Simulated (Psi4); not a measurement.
# CH7BSi2 (SMILES CB1[SiH2][SiH2]1): B2PLYP/6-31G(d) (density fitting for correlation, spherical functions)

Aim: the energy change on altering one bond length of CH7BSi2 at B2PLYP/6-31G* (density fitting for correlation, spherical functions), from 2 runs. 

The calculation is run with Psi4 1.11.

3 further runs of the same task are left out: 3 set aside as unsound or not needed. Runs told in other sessions of the task aren't counted.

## Step 1: The molecule

CH7BSi2: 11 atoms, total charge 0, spin state singlet. As SMILES, `CB1[SiH2][SiH2]1`. The coordinates come from a PBE0-D4/def2-TZVP relaxation.

Bond lengths: C1–B2 1.566 Å, B2–Si3 1.907 Å, B2–Si4 1.907 Å, C1–H5 1.092 Å, C1–H6 1.099 Å, C1–H7 1.092 Å, Si3–H8 1.482 Å, Si3–H9 1.489 Å, Si4–H10 1.489 Å, Si4–H11 1.482 Å. Some angles: C1–B2–Si3 130.2°, C1–B2–Si4 130.2°, Si3–B2–Si4 83.2°, B2–C1–H5 114.1°, B2–C1–H6 106.3°, B2–C1–H7 114.1°, B2–Si3–H8 124.3°, B2–Si3–H9 125.0°, B2–Si4–H10 124.9°, B2–Si4–H11 124.3°. A long bond or contact: Si3–Si4 2.531 Å.

## Step 2: The energy at B2PLYP/6-31G(d) (density fitting for correlation, spherical functions)

The input, input.in:

```
memory 2.2 GB

molecule {
  0 1
  C     -0.263900     1.793500     0.099500
  B     -0.450600     0.243000    -0.016600
  Si     0.018800    -1.148600     1.199400
  Si     0.210300    -0.982900    -1.318800
  H      0.165600     2.121800     1.048800
  H     -1.271300     2.229100     0.051100
  H      0.301000     2.238000    -0.723000
  H     -0.479200    -2.541300     1.107000
  H      0.876900    -0.975400     2.403900
  H      1.239000    -0.662800    -2.346600
  H     -0.281200    -2.371200    -1.484200
  symmetry c1
  no_reorient
  no_com
}

set basis 6-31G*
set puream true
set e_convergence 1e-09
set d_convergence 1e-08
set scf_type pk
set dft_radial_points 99
set dft_spherical_points 590
set num_frozen_docc 12

result, w = energy("b2plyp", return_wfn=True)
```

Started as:

```bash
$ psi4 -i input.in -o input.out -n 1
```

input.out, shortened:

```text
[...]
  Running in c1 symmetry.
[...]
  Nuclear repulsion =  181.476428428229070
[...]
  Multiplicity = 1
[...]
  Nalpha       = 23
  Nbeta        = 23
[...]
    Number of basis functions: 78
[...]
   @RKS iter   1:  -645.37268500098469   -4.60846e-01   6.52307e-03 ADIIS/DIIS
[...]
   @RKS iter  11:  -645.54239854515959   -1.00044e-11   6.29323e-09 DIIS
[...]
    Orbital Energies [Eh]
    ---------------------
    Doubly Occupied:
       1A    -67.217933     2A    -67.217915     3A    -10.594494
       4A     -7.100580     5A     -5.627166     6A     -5.627132
       7A     -3.881350     8A     -3.881202     9A     -3.879036
      10A     -3.878989    11A     -3.877717    12A     -3.877646
      13A     -0.803032    14A     -0.671298    15A     -0.566591
      16A     -0.498475    17A     -0.467107    18A     -0.462398
      19A     -0.435692    20A     -0.393863    21A     -0.391679
      22A     -0.297152    23A     -0.255012
[...]
  @RKS Final Energy:  -645.54239854515959
   => Energetics <=
    Nuclear Repulsion Energy =            181.4764284282290703
    One-Electron Energy =               -1251.8056130890054192
    Two-Electron Energy =                 450.5359714936626006
    DFT Exchange-Correlation Energy =     -25.7491853780459792
    Empirical Dispersion Energy =           0.0000000000000000
    VV10 Nonlocal Energy =                  0.0000000000000000
    Total Energy =                       -645.5423985451595854
[...]
 Multipole Moments:
 ------------------------------------------------------------------------------------
     Multipole            Electronic (a.u.)      Nuclear  (a.u.)        Total (a.u.)
 ------------------------------------------------------------------------------------
 L = 1.  Multiply by 2.5417464519 to convert [e a0] to [Debye]
 Dipole X            :          0.1272259           -0.1477766           -0.0205507
 Dipole Y            :         33.7911578          -33.6877697            0.1033881
 Dipole Z            :          2.0845946           -2.0798326            0.0047620
 Magnitude           :                                                    0.1055183
[...]
```

It took 13 s on 1 thread of Intel Xeon 6975P-C (Granite Rapids), shared host; peak memory 1.5 GiB.

## Step 3: The distorted shape

The input, ch7bsi2.xyz:

```xyz
11
CH7BSi2
C     -0.950368     1.654942    -0.864084
B     -1.137068     0.104442    -0.980184
Si    -0.667668    -1.287158     0.235816
Si    -0.476168    -1.121458    -2.282384
H     -0.520868     1.983242     0.085216
H     -1.957768     2.090542    -0.912484
H     -0.385468     2.099442    -1.686584
H     -1.165668    -2.679858     0.143416
H      0.876900    -0.975400     2.403900
H      0.552532    -0.801358    -3.310184
H     -0.967668    -2.509758    -2.447784
```

The input, ch7bsi2_ase.py:

```python
import numpy as np
from ase.calculators.psi4 import Psi4
from ase.io import read

atoms = read('ch7bsi2.xyz')
calc = Psi4(atoms=atoms, method='b2plyp', basis='6-31G*', memory='2200MB', num_threads=1, charge=0, multiplicity=1, label='calc', reference='rks')
calc.psi4.set_options({'puream': True, 'e_convergence': 1e-09, 'd_convergence': 1e-08, 'scf_type': 'pk', 'dft_radial_points': 99, 'dft_spherical_points': 590, 'num_frozen_docc': 12})
atoms.calc = calc

print(f'energy: {atoms.get_potential_energy():.6f} eV')
```

Started as:

```bash
$ python ch7bsi2_ase.py
```

calc.dat, shortened:

```text
[...]
  Running in c1 symmetry.
[...]
  Nuclear repulsion =  178.284466044443974
[...]
  Multiplicity = 1
[...]
  Nalpha       = 23
  Nbeta        = 23
[...]
    Number of basis functions: 78
[...]
   @RKS iter   1:  -645.19799323490918   -4.78967e-01   6.98967e-03 ADIIS/DIIS
[...]
   @RKS iter  13:  -645.41845828437840   -1.22782e-11   7.55207e-09 DIIS
[...]
    Orbital Energies [Eh]
    ---------------------
    Doubly Occupied:
       1A    -67.265249     2A    -67.237045     3A    -10.603066
       4A     -7.121026     5A     -5.666465     6A     -5.646209
       7A     -3.920086     8A     -3.918757     9A     -3.916416
      10A     -3.900359    11A     -3.897918    12A     -3.896876
      13A     -0.812442    14A     -0.684307    15A     -0.564557
      16A     -0.507069    17A     -0.475512    18A     -0.470795
      19A     -0.428304    20A     -0.405400    21A     -0.341081
      22A     -0.279087    23A     -0.262926
[...]
  @RKS Final Energy:  -645.41845828437840
   => Energetics <=
    Nuclear Repulsion Energy =            178.2844660444439739
    One-Electron Energy =               -1244.5900707994080676
    Two-Electron Energy =                 446.5624770586251771
    DFT Exchange-Correlation Energy =     -25.6753305880394329
    Empirical Dispersion Energy =           0.0000000000000000
    VV10 Nonlocal Energy =                  0.0000000000000000
    Total Energy =                       -645.4184582843784028
[...]
 Multipole Moments:
 ------------------------------------------------------------------------------------
     Multipole            Electronic (a.u.)      Nuclear  (a.u.)        Total (a.u.)
 ------------------------------------------------------------------------------------
 L = 1.  Multiply by 2.5417464519 to convert [e a0] to [Debye]
 Dipole X            :         -2.0472184            1.6255706           -0.4216478
 Dipole Y            :         -2.1169397            2.2042604            0.0873207
 Dipole Z            :         -1.9303622            1.0554582           -0.8749039
 Magnitude           :                                                    0.9751249
[...]
```

Standard output:

```text
energy: -17566.492285 eV
```

Run time: 13 s. Hardware: 1 thread of Intel Xeon 6975P-C (Granite Rapids), shared host; peak memory 1.4 GiB.

## Step 4: Summary of results

At B2PLYP/6-31G* (density fitting for correlation, spherical functions), 12 core orbitals frozen:

| quantity | value |
| --- | --- |
| first shape: total energy | -645.67098 Eh |
| first shape: HOMO energy (SCF part's orbitals) | -6.94 eV |
| first shape: LUMO energy (SCF part's orbitals) | 0.06 eV |
| first shape: HOMO–LUMO gap (SCF part's orbitals) | 7.00 eV |
| distorted shape: total energy | -645.55669 Eh |
| distorted shape: HOMO energy (SCF part's orbitals) | -7.15 eV |
| distorted shape: LUMO energy (SCF part's orbitals) | -1.81 eV |
| distorted shape: HOMO–LUMO gap (SCF part's orbitals) | 5.35 eV |
| energy change with the Si3–H9 bond stretched from 1.489 to 2.680 Å | 3.110 eV |

What this shows: With the Si3–H9 bond stretched from 1.489 to 2.680 Å the energy rises by 3.11 eV (300 kJ/mol). The first shape isn't relaxed at this level, so the change isn't measured from a minimum. A restricted reference can't describe the breaking bond well at this length.
